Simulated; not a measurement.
# AlV: the cost of one run

Method: DFT PBEsol, scalar-relativistic, plane waves, PAW.

### 1 The structure to begin with

Symmetry: Cmmm, No. 65, orthorhombic system. The conventional cell has a = 3.536 Å, b = 3.912 Å, c = 4.054 Å, α = 90.00°, β = 90.00°, γ = 90.00°. Al (site symmetry mmm) has 4 Al at 2.64 Å and 8 V at 2.69 to 2.82 Å as nearest neighbours. V (site symmetry mmm) is surrounded by 4 V at 2.64 Å and 8 Al at 2.69 to 2.82 Å.

Coordinates:

```xyz
2
Lattice="1.7682 -1.9561 0.0000 1.7682 1.9561 0.0000 0.0000 0.0000 4.0544" Properties=species:S:1:pos:R:3 pbc="T T T"
Al    0.0000    0.0000    0.0000
V     1.7682    0.0000    2.0272
```

The structure comes from the Materials Project (structure only).

### 2 Self-consistent density

input.yaml reads:

```yaml
crystal:
  lattice:
    - [1.76817185, -1.9561170771, 0.0]
    - [1.76817185, 1.9561170771, 0.0]
    - [0.0, 0.0, 4.0544070659]
  atoms:
    - { symbol: Al, position: [0.0, 0.0, 0.0] }
    - { symbol: V, position: [0.5, 0.5, 0.5] }
basis:
  ecutwfc: 420
  fft_grid_basis: typed
kpoints:
  mp_grid: { grid: [12, 12, 8] }
hamiltonian:
  xc: pbesol
  pseudopotentials: { kind: paw }
scf:
  occupations: { method: gaussian, width: 0.05 }
output:
  forces: true
  stress: true
  eigenvalues: true
  bader: true
  write_density: true
  volumetric_format: npy
  elf: true
```

Launch:

```console
dft run input.yaml --threads 1 --pin off --max-ram 2560MiB --backend cpu --events-out ev --progress --plain --runs-dir out
```

**Question.** How long does this run take on 1 thread of Arm Neoverse N1, shared host, and how much memory does it need?

About 36 s, with a peak of 0.35 GiB.
